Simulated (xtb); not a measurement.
# Al2H4O5 ([(OH)2Al]2O): levels of theory compared

Wanted: a comparison of 3 runs (GFN2-xTB, GFN0-xTB, GFN1-xTB) of Al2H4O5 ([(OH)2Al]2O). 

The calculation is run with xtb 6.7.1.

9 further runs of the same task are left out: 9 set aside as unsound or not needed.

## Step 1: The structure to begin with

Al2H4O5 has 11 atoms, charge 0, and is taken as a triplet. The shape comes from GFN2-xTB, which is rough for such elements, and wasn't checked as a minimum. That shape belongs to the parent species and isn't relaxed for this state.

Bond lengths: Al1–O2 1.659 Å, Al1–O3 1.654 Å, Al1–O4 1.673 Å, O4–Al5 1.682 Å, Al5–O6 1.652 Å, Al5–O7 1.651 Å, O2–H8 0.947 Å, O3–H9 0.947 Å, O6–H10 0.947 Å, O7–H11 0.947 Å. Some angles: O2–Al1–O3 121.2°, O2–Al1–O4 122.2°, O3–Al1–O4 116.6°, Al1–O4–Al5 174.7°, O4–Al5–O6 121.2°, O4–Al5–O7 122.1°, O6–Al5–O7 116.6°, Al1–O2–H8 138.7°, Al1–O3–H9 137.2°, Al5–O6–H10 140.9°.

## Step 2: Energy and gradient at GFN2-xTB (run 1)

The input, input.xyz:

```xyz
11

Al     0.38713000     1.37128000     0.73872000
O      1.16517000     1.45287000     2.20218000
O     -0.03816000     2.74207000    -0.08236000
O     -0.00650000    -0.08612000     0.01853000
Al    -0.44201000    -1.47032000    -0.83233000
O     -1.64185000    -2.46767000    -0.28929000
O      0.32173000    -1.92148000    -2.22533000
H      1.51373000     0.86317000     2.85608000
H      0.03794000     3.67784000     0.04036000
H     -2.27692000    -2.54099000     0.40927000
H      0.97974000    -1.62066000    -2.83583000
```

Started as:

```console
$ xtb input.xyz --json --grad -u 2 --gfn2 --parallel 1 > out.txt
```

Output:

```text
* xtb version 6.7.1
[...]
          :  # basis functions                  44          :
[...]
          :  # electrons                        40          :
[...]
          :  Hamiltonian                  GFN2-xTB          :
[...]
          :  net charge                          0          :
          :  unpaired electrons                  2          :
[...]
   *** convergence criteria satisfied after 22 iterations ***
[...]
         ::                     SUMMARY                     ::
         :::::::::::::::::::::::::::::::::::::::::::::::::::::
         :: total energy             -24.683901733598 Eh    ::
         :: gradient norm              0.039195143711 Eh/a0 ::
         :: HOMO-LUMO gap              0.993960267861 eV    ::
         ::.................................................::
         :: SCC energy               -24.852296068404 Eh    ::
         :: -> isotropic ES            0.156555830014 Eh    ::
         :: -> anisotropic ES          0.000376966703 Eh    ::
         :: -> anisotropic XC         -0.001203410708 Eh    ::
         :: -> dispersion             -0.005247082404 Eh    ::
         :: repulsion energy           0.168394334806 Eh    ::
         :: add. restraining           0.000000000000 Eh    ::
         :: total charge              -0.000000000000 e     ::
         :::::::::::::::::::::::::::::::::::::::::::::::::::::
[...]
        21        1.0000           -0.2559642              -6.9651 (HOMO)
        22                         -0.2194368              -5.9712 (LUMO)
[...]
          | TOTAL ENERGY              -24.683901733598 Eh   |
          | GRADIENT NORM               0.039195143711 Eh/α |
          | HOMO-LUMO GAP               0.993960267861 eV   |
           -------------------------------------------------
[...]
```

Standard error:

```text
normal termination of xtb
```

Run time: 0.03 s. Hardware: 1 thread of Arm Neoverse V2, shared host.

## Step 3: Energy and forces at GFN0-xTB (run 2)

The input, coord:

```
$coord
      0.731569674626      2.591343640177      1.395978482784  al
      2.201852188630      2.745526394685      4.161517077128  o
     -0.072111948916      5.181761314553     -0.155637843624  o
     -0.012283219810     -0.162743213853      0.035016625089  o
     -0.835277844346     -2.778502115560     -1.572875745310  al
     -3.102646837717     -4.663220465955     -0.546678870593  o
      0.607981586076     -3.631070953946     -4.205264236913  o
      2.860535126630      1.631154898993      5.397208990021  h
      0.071696209168      6.950110330194      0.076269346390  h
     -4.302755207683     -4.801775185413      0.773408211026  h
      1.851440273341     -3.062603541136     -5.358942035997  h
$end
```

Started as:

```console
$ xtb coord --json --gfn 0 -u 2 --grad -P 1 > xtb.out 2> xtb.err
```

Output:

```text
* xtb version 6.7.1
[...]
          :  # basis functions                  48          :
[...]
          :  # electrons                        40          :
[...]
 Zeroth order Hamiltonian       ...        0 min,  0.000 sec ( 15.975%)
[...]
         ::                     SUMMARY                     ::
         :::::::::::::::::::::::::::::::::::::::::::::::::::::
         :: total energy             -20.894417092829 Eh    ::
         :: gradient norm              0.035524314602 Eh/a0 ::
         :: HOMO-LUMO gap              0.099746596312 eV    ::
         ::.................................................::
         :: H0 energy                -20.812487078278 Eh    ::
         :: repulsion energy           0.152924084078 Eh    ::
         :: electrostat energy        -0.232119261128 Eh    ::
         :: -> Gsolv                   0.000000000000 Eh    ::
         ::    -> Gsasa                0.000000000000 Eh    ::
         ::    -> Gshift               0.000000000000 Eh    ::
         :: dispersion energy         -0.002734837502 Eh    ::
         :: short-range corr.          0.000000000000 Eh    ::
         :: add. restraining           0.000000000000 Eh    ::
         :: total charge              -0.000000000000 e     ::
         :::::::::::::::::::::::::::::::::::::::::::::::::::::
[...]
        21        0.8732           -0.2412169              -6.5638 (HOMO)
        22        0.1268           -0.2375512              -6.4641 (LUMO)
[...]
          | TOTAL ENERGY              -20.894417092829 Eh   |
          | GRADIENT NORM               0.035524314602 Eh/α |
          | HOMO-LUMO GAP               0.099746596312 eV   |
           -------------------------------------------------
[...]
```

Standard error:

```text
normal termination of xtb
```

Wall time 0.021 s (1 thread of Arm Neoverse V2, shared host).

## Step 4: Energy and forces at GFN1-xTB (run 3)

The input, struc.xyz:

```xyz
11
Al2H4O5
Al     0.387130     1.371280     0.738720
O      1.165170     1.452870     2.202180
O     -0.038160     2.742070    -0.082360
O     -0.006500    -0.086120     0.018530
Al    -0.442010    -1.470320    -0.832330
O     -1.641850    -2.467670    -0.289290
O      0.321730    -1.921480    -2.225330
H      1.513730     0.863170     2.856080
H      0.037940     3.677840     0.040360
H     -2.276920    -2.540990     0.409270
H      0.979740    -1.620660    -2.835830
```

Started as:

```console
$ xtb struc.xyz --grad -u 2 --gfn 1 -P 1 > out.txt 2> xtb.err
```

Output:

```text
* xtb version 6.7.1
[...]
          :  # basis functions                  48          :
[...]
          :  # electrons                        40          :
[...]
          :  Hamiltonian                  GFN1-xTB          :
[...]
          :  net charge                          0          :
          :  unpaired electrons                  2          :
[...]
   *** convergence criteria satisfied after 22 iterations ***
[...]
         ::                     SUMMARY                     ::
         :::::::::::::::::::::::::::::::::::::::::::::::::::::
         :: total energy             -28.338526200010 Eh    ::
         :: gradient norm              0.089936462837 Eh/a0 ::
         :: HOMO-LUMO gap              1.346226413207 eV    ::
         ::.................................................::
         :: SCC energy               -28.500577095255 Eh    ::
         :: -> electrostatic           0.188476438113 Eh    ::
         :: repulsion energy           0.165035729972 Eh    ::
         :: dispersion energy         -0.002984834727 Eh    ::
         :: halogen bond corr.         0.000000000000 Eh    ::
         :: add. restraining           0.000000000000 Eh    ::
         :: total charge              -0.000000000000 e     ::
         :::::::::::::::::::::::::::::::::::::::::::::::::::::
[...]
        21        1.0000           -0.2532724              -6.8919 (HOMO)
        22                         -0.2037995              -5.5457 (LUMO)
[...]
          | TOTAL ENERGY              -28.338526200010 Eh   |
          | GRADIENT NORM               0.089936462837 Eh/α |
          | HOMO-LUMO GAP               1.346226413207 eV   |
           -------------------------------------------------
[...]
```

Standard error:

```text
normal termination of xtb
```

Run time: 0.03 s. Hardware: 1 thread of Arm Neoverse V2, shared host.

## Step 5: All runs side by side

```tsv
run	level	energy (Eh)	dipole moment (D)	HOMO energy (eV)	LUMO energy (eV)	wall time
1	GFN2-xTB	-24.683902	1.53	-6.97	-5.97	0.03 s
2	GFN0-xTB	-20.894417	2.56	-6.56	-6.46	0.021 s
3	GFN1-xTB	-28.338526	2.51	-6.89	-5.55	0.03 s
```

## Step 6: Summary of results

| quantity | value |
| --- | --- |
| run 3: total energy | -28.33853 Eh |
| run 3: dipole moment | 2.51 D |
| run 3: HOMO energy (partly filled) | -6.89 eV |
| run 3: LUMO energy | -5.55 eV |
| run 3: dispersion energy | -7.84 kJ/mol |
| run 3: largest force on an atom | 2.320 eV/Å |

In words: The dipole moment (its size) runs from 1.53 D (GFN2-xTB) to 2.56 D (GFN0-xTB). Force-field and semi-empirical energies have zeros of their own, so their totals don't compare. All runs together took 0.081 s, the longest 0.03 s.
